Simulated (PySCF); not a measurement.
**Solver options tried on At²⁺ (quartet)**

Aim: find out which solver settings change the answer for At²⁺ (quartet).

Method: method and basis as typed in the scripts; program: PySCF 2.14.0.

2 further runs of the same task are left out: 1 for a known fault of the program, 1 that didn't finish.

## 1. The atom

At²⁺ (quartet): 1 atom, charge 2, spin multiplicity 4.

## 2. The base run

Input file input.py:

```python
from pyscf import gto, scf, mp

mol = gto.M(
    atom='At 0 0 0',
    basis='def2-svpd',
    ecp={'At': 'def2-svpd'},
    charge=2,
    spin=3,
    verbose=4,
)
mf = scf.UHF(mol)
mf.kernel()
mp.MP2(mf, frozen=4).kernel()
mf.dip_moment()
print('orbital energies (hartree):', [e[max(0, n-3):n+3].round(4) for e, n in zip(mf.mo_energy, mol.nelec)])
```

Launch:

```bash
$ OMP_NUM_THREADS=1 python input.py
```

Its log is not repeated here.

It gives: E(SCF) = -260.412991 Eh, 7 cycles, E(MP2) − E(SCF) = -0.05306 Eh, ⟨S²⟩ = 3.753.

The quartet is typed in the script; nothing here shows that it is the ground state.

## 3. DIIS space 20

Run 1 changes DIIS space: default → 20.

input.py: that of step 2 with these lines changed.

```diff
@@ -11,2 +11,3 @@
 mf = scf.UHF(mol)
+mf.diis_space = 20
 mf.kernel()
```

Launch:

```bash
$ OMP_NUM_THREADS=1 python input.py
```

The program printed:

```text
PySCF version 2.14.0

[INPUT] verbose = 4
[INPUT] num. atoms = 1
[INPUT] num. electrons = 23
[INPUT] charge = 2
[INPUT] spin (= nelec alpha-beta = 2S) = 3
[INPUT] symmetry False subgroup None
[INPUT] Mole.unit = angstrom
[INPUT] Symbol           X                Y                Z      unit          X                Y                Z       unit  Magmom
[INPUT]  1 At     0.000000000000   0.000000000000   0.000000000000 AA    0.000000000000   0.000000000000   0.000000000000 Bohr   0.0

nuclear repulsion = 0
number of shells = 13
number of NR pGTOs = 70
number of NR cGTOs = 35
basis = def2-svpd
ecp = {'At': 'def2-svpd'}

******** <class 'pyscf.scf.uhf.UHF'> ********
method = UHF
initial guess = minao
damping factor = 0
level_shift factor = 0
DIIS = <class 'pyscf.scf.diis.CDIIS'>
diis_start_cycle = 1
diis_space = 20
diis_damp = 0
SCF conv_tol = 1e-09
SCF conv_tol_grad = None
SCF max_cycles = 50
direct_scf = True
direct_scf_tol = 1e-13
number electrons alpha = 13  beta = 10
Set gradient conv threshold to 3.16228e-05
init E= -228.238008718643
[... the frontier-level lines of each cycle are left out ...]

cycle= 1 E= -260.219230561536  delta_E=  -32  |g|= 0.887  |ddm|= 8.42
cycle= 2 E= -260.410117067262  delta_E= -0.191  |g|= 0.143  |ddm|= 1.73
cycle= 3 E= -260.412956502757  delta_E= -0.00284  |g|= 0.00793  |ddm|= 0.172
cycle= 4 E= -260.412989646787  delta_E= -3.31e-05  |g|= 0.0014  |ddm|= 0.025
cycle= 5 E= -260.412991474168  delta_E= -1.83e-06  |g|= 0.00015  |ddm|= 0.00871
cycle= 6 E= -260.412991494219  delta_E= -2.01e-08  |g|= 1.7e-05  |ddm|= 0.000768
cycle= 7 E= -260.412991494469  delta_E= -2.5e-10  |g|= 6.37e-07  |ddm|= 7.26e-05
Extra cycle  E= -260.412991494469  delta_E= -3.41e-13  |g|= 1.44e-07  |ddm|= 1.24e-06
converged SCF energy = -260.412991494469  <S^2> = 3.7529807  2S+1 = 4.0014901

******** <class 'pyscf.mp.ump2.UMP2'> ********
nocc = (np.int64(9), np.int64(6)), nmo = (31, 31)
frozen orbitals 4
E(UMP2) = -260.466056233436  E_corr = -0.0530647389666093
E(SCS-UMP2) = -260.462174748048  E_corr = -0.0491832535782871
E_corr(same-spin) = -0.01672434597882
E_corr(oppo-spin) = -0.0363403929877893

WARN: System has nonzero charge 2; the dipole moment is origin-dependent.
Location of origin: [0. 0. 0.]

Dipole moment(X, Y, Z, Debye): -0.00000, -0.00000,  0.00000
orbital energies (hartree): [array([-1.0512, -1.0512, -1.0512, -0.3179, -0.2694, -0.2694]), array([-2.5028, -2.5028, -1.4216, -0.5907, -0.5907, -0.5907])]
```

Run time: 1.1 s. Hardware: 1 thread of Intel Xeon Platinum 8488C, shared host.

Outcome: E(SCF) = -260.412991 Eh (no change), 7 cycles, E(MP2) − E(SCF) = -0.05306 Eh, ⟨S²⟩ = 3.753.

## 4. Point-group symmetry on

Run 2 changes point-group symmetry: off → on.

input.py: that of step 2 with these lines changed.

```diff
@@ -8,2 +8,3 @@
     spin=3,
+    symmetry=True,
     verbose=4,
```

Launch:

```bash
$ OMP_NUM_THREADS=1 python input.py
```

The program printed, shortened:

```text
[lines on the frontier levels of each cycle are left out]
[... 7 set-up lines left out, the same as in an earlier log ...]
[INPUT] symmetry True subgroup None
[... 5 set-up lines left out, the same as in an earlier log ...]
point group symmetry = SO3
symmetry origin: [0. 0. 0.]
symmetry axis x: [1. 0. 0.]
symmetry axis y: [0. 1. 0.]
symmetry axis z: [0. 0. 1.]
num. orbitals of irrep s+0 = 5
num. orbitals of irrep p-1 = 5
num. orbitals of irrep p+0 = 5
num. orbitals of irrep p+1 = 5
num. orbitals of irrep d-2 = 3
num. orbitals of irrep d-1 = 3
num. orbitals of irrep d+0 = 3
num. orbitals of irrep d+1 = 3
num. orbitals of irrep d+2 = 3
[... 6 set-up lines left out, the same as in an earlier log ...]
******** <class 'pyscf.scf.uhf_symm.SymAdaptedUHF'> ********
method = SymAdaptedUHF
[... 5 set-up lines left out, the same as in an earlier log ...]
diis_space = 8
[... 7 set-up lines left out, the same as in an earlier log ...]
Freeze 0 electrons in irreps []
    23 free electrons in irreps s+0 p-1 p+0 p+1 d-2 d-1 d+0 d+1 d+2
[... 1 set-up line left out, the same as in an earlier log ...]
init E= -228.238008718643

cycle= 1 E= -260.219230561536  delta_E=  -32  |g|= 0.887  |ddm|= 8.42
cycle= 2 E= -260.410117067261  delta_E= -0.191  |g|= 0.143  |ddm|= 1.73
cycle= 3 E= -260.412956502757  delta_E= -0.00284  |g|= 0.00793  |ddm|= 0.172
cycle= 4 E= -260.412989646788  delta_E= -3.31e-05  |g|= 0.0014  |ddm|= 0.025
cycle= 5 E= -260.412991474168  delta_E= -1.83e-06  |g|= 0.00015  |ddm|= 0.00871
cycle= 6 E= -260.412991494219  delta_E= -2.01e-08  |g|= 1.7e-05  |ddm|= 0.000768
cycle= 7 E= -260.412991494469  delta_E= -2.5e-10  |g|= 6.37e-07  |ddm|= 7.26e-05
Extra cycle  E= -260.412991494469  delta_E= -3.41e-13  |g|= 1.44e-07  |ddm|= 1.24e-06
converged SCF energy = -260.412991494469  <S^2> = 3.7529807  2S+1 = 4.0014901

******** <class 'pyscf.mp.ump2.UMP2'> ********
nocc = (np.int64(9), np.int64(6)), nmo = (31, 31)
frozen orbitals 4
E(UMP2) = -260.466056233436  E_corr = -0.053064738966609
E(SCS-UMP2) = -260.462174748047  E_corr = -0.0491832535782867
E_corr(same-spin) = -0.0167243459788201
E_corr(oppo-spin) = -0.0363403929877889

WARN: System has nonzero charge 2; the dipole moment is origin-dependent.
Location of origin: [0. 0. 0.]

Dipole moment(X, Y, Z, Debye):  0.00000,  0.00000,  0.00000
orbital energies (hartree): [array([-1.0512, -1.0512, -1.0512, -0.3179, -0.2694, -0.2694]), array([-2.5028, -2.5028, -1.4216, -0.5907, -0.5907, -0.5907])]
```

Run time: 1.6 s. Hardware: 1 thread of Intel Xeon Platinum 8488C, shared host.

Outcome: E(SCF) = -260.412991 Eh (no change), 7 cycles, E(MP2) − E(SCF) = -0.05306 Eh, ⟨S²⟩ = 3.753.

## 5. DIIS space 12

Run 3 changes DIIS space: default → 12.

input.py: that of step 2 with these lines changed.

```diff
@@ -11,2 +11,3 @@
 mf = scf.UHF(mol)
+mf.diis_space = 12
 mf.kernel()
```

Launch:

```bash
$ OMP_NUM_THREADS=1 python input.py
```

The program printed:

```text
[... 26 set-up lines left out, the same as in an earlier log ...]
diis_space = 12
[... 8 set-up lines left out, the same as in an earlier log ...]
init E= -228.238008718643
[... the frontier-level lines of each cycle are left out ...]

cycle= 1 E= -260.219230561536  delta_E=  -32  |g|= 0.887  |ddm|= 8.42
cycle= 2 E= -260.410117067262  delta_E= -0.191  |g|= 0.143  |ddm|= 1.73
cycle= 3 E= -260.412956502757  delta_E= -0.00284  |g|= 0.00793  |ddm|= 0.172
cycle= 4 E= -260.412989646787  delta_E= -3.31e-05  |g|= 0.0014  |ddm|= 0.025
cycle= 5 E= -260.412991474168  delta_E= -1.83e-06  |g|= 0.00015  |ddm|= 0.00871
cycle= 6 E= -260.412991494219  delta_E= -2.01e-08  |g|= 1.7e-05  |ddm|= 0.000768
cycle= 7 E= -260.412991494469  delta_E= -2.5e-10  |g|= 6.37e-07  |ddm|= 7.26e-05
Extra cycle  E= -260.412991494469  delta_E= -3.41e-13  |g|= 1.44e-07  |ddm|= 1.24e-06
converged SCF energy = -260.412991494469  <S^2> = 3.7529807  2S+1 = 4.0014901

******** <class 'pyscf.mp.ump2.UMP2'> ********
nocc = (np.int64(9), np.int64(6)), nmo = (31, 31)
frozen orbitals 4
E(UMP2) = -260.466056233436  E_corr = -0.0530647389666093
E(SCS-UMP2) = -260.462174748048  E_corr = -0.0491832535782871
E_corr(same-spin) = -0.01672434597882
E_corr(oppo-spin) = -0.0363403929877893

WARN: System has nonzero charge 2; the dipole moment is origin-dependent.
Location of origin: [0. 0. 0.]

Dipole moment(X, Y, Z, Debye): -0.00000, -0.00000,  0.00000
orbital energies (hartree): [array([-1.0512, -1.0512, -1.0512, -0.3179, -0.2694, -0.2694]), array([-2.5028, -2.5028, -1.4216, -0.5907, -0.5907, -0.5907])]
```

Wall time 0.92 s (1 thread of Intel Xeon Platinum 8488C, shared host).

Result: E(SCF) = -260.412991 Eh (no change), 7 cycles, E(MP2) − E(SCF) = -0.05306 Eh, ⟨S²⟩ = 3.753.

## 6. Damping 0.8

Run 4 changes damping: none → 0.8.

input.py: that of step 2 with these lines changed.

```diff
@@ -11,2 +11,4 @@
 mf = scf.UHF(mol)
+mf.damp = 0.8
+mf.diis_start_cycle = 8
 mf.kernel()
```

Launch:

```bash
$ OMP_NUM_THREADS=1 python input.py
```

The program printed:

```text
[... 22 set-up lines left out, the same as in an earlier log ...]
damping factor = 0.8
[... 2 set-up lines left out, the same as in an earlier log ...]
diis_start_cycle = 8
[... 9 set-up lines left out, the same as in an earlier log ...]
init E= -228.238008718643
[... the frontier-level lines of each cycle are left out ...]

cycle= 1 E= -260.219230561536  delta_E=  -32  |g|= 0.887  |ddm|= 8.42
cycle= 2 E= -260.282341706952  delta_E= -0.0631  |g|= 0.724  |ddm|= 0.33
cycle= 3 E= -260.326646808183  delta_E= -0.0443  |g|= 0.588  |ddm|= 0.268
cycle= 4 E= -260.356896419234  delta_E= -0.0302  |g|= 0.475  |ddm|= 0.216
cycle= 5 E= -260.377057245351  delta_E= -0.0202  |g|= 0.382  |ddm|= 0.172
cycle= 6 E= -260.390226380236  delta_E= -0.0132  |g|= 0.307  |ddm|= 0.136
cycle= 7 E= -260.398690127017  delta_E= -0.00846  |g|= 0.246  |ddm|= 0.107
cycle= 8 E= -260.412742935411  delta_E= -0.0141  |g|= 0.0412  |ddm|= 0.419
cycle= 9 E= -260.412985356577  delta_E= -0.000242  |g|= 0.005  |ddm|= 0.0606
cycle= 10 E= -260.412991320931  delta_E= -5.96e-06  |g|= 0.000494  |ddm|= 0.00745
cycle= 11 E= -260.412991491788  delta_E= -1.71e-07  |g|= 5.75e-05  |ddm|= 0.00262
cycle= 12 E= -260.412991494421  delta_E= -2.63e-09  |g|= 6.82e-06  |ddm|= 0.000318
cycle= 13 E= -260.412991494469  delta_E= -4.76e-11  |g|= 3e-07  |ddm|= 3.29e-05
Extra cycle  E= -260.412991494469  delta_E= -1.71e-13  |g|= 7.27e-08  |ddm|= 7.18e-07
converged SCF energy = -260.412991494469  <S^2> = 3.7529807  2S+1 = 4.0014901

******** <class 'pyscf.mp.ump2.UMP2'> ********
nocc = (np.int64(9), np.int64(6)), nmo = (31, 31)
frozen orbitals 4
E(UMP2) = -260.466056233547  E_corr = -0.053064739077849
E(SCS-UMP2) = -260.462174748246  E_corr = -0.0491832537768505
E_corr(same-spin) = -0.0167243459037327
E_corr(oppo-spin) = -0.0363403931741164

WARN: System has nonzero charge 2; the dipole moment is origin-dependent.
Location of origin: [0. 0. 0.]

Dipole moment(X, Y, Z, Debye):  0.00000,  0.00000, -0.00000
orbital energies (hartree): [array([-1.0512, -1.0512, -1.0512, -0.3179, -0.2694, -0.2694]), array([-2.5028, -2.5028, -1.4216, -0.5907, -0.5907, -0.5907])]
```

Wall time 1.1 s (1 thread of Intel Xeon Platinum 8488C, shared host).

Outcome: E(SCF) = -260.412991 Eh (no change), 13 cycles, E(MP2) − E(SCF) = -0.05306 Eh, ⟨S²⟩ = 3.753.

The script also starts DIIS later, which adds to the count of cycles.

## 7. Comparison

```tsv
run	E(SCF) (hartree)	from base (eV)	cycles	gap, α spin (eV)	after the SCF
base	-260.412991	0	7	19.95	MP2 correlation -1.444 eV, core frozen
DIIS space 20	-260.412991	0.0000	7	19.95	MP2 correlation -1.444 eV, core frozen
point-group symmetry on	-260.412991	0.0000	7	19.95	MP2 correlation -1.444 eV, core frozen
DIIS space 12	-260.412991	0.0000	7	19.95	MP2 correlation -1.444 eV, core frozen
damping 0.8	-260.412991	0.0000	13	19.95	MP2 correlation -1.444 eV, core frozen
```

Wall time on 1 thread of Intel Xeon Platinum 8488C, shared host, start-up included: base 1.2 s; DIIS space 20 1.1 s; point-group symmetry on 1.6 s; DIIS space 12 0.92 s; damping 0.8 1.1 s.

Distance from each run's final energy (log10 hartree) by cycle:

```tsv
run	cycle 1	cycle 2	cycle 3	cycle 5	cycle 8	cycle 12
base	-0.7	-2.5	-4.5	-7.7	done	done
DIIS space 20	-0.7	-2.5	-4.5	-7.7	done	done
point-group symmetry on	-0.7	-2.5	-4.5	-7.7	done	done
DIIS space 12	-0.7	-2.5	-4.5	-7.7	done	done
damping 0.8	-0.7	-0.9	-1.1	-1.4	-3.6	-10.3
```

No change of the SCF energy comes from DIIS space 20 or point-group symmetry on or DIIS space 12 or damping 0.8. The base needs 7 cycles and the run with damping 0.8 needs 13. The cycles with DIIS space 20 or DIIS space 12 repeat those of the base digit for digit, so the setting never acted.
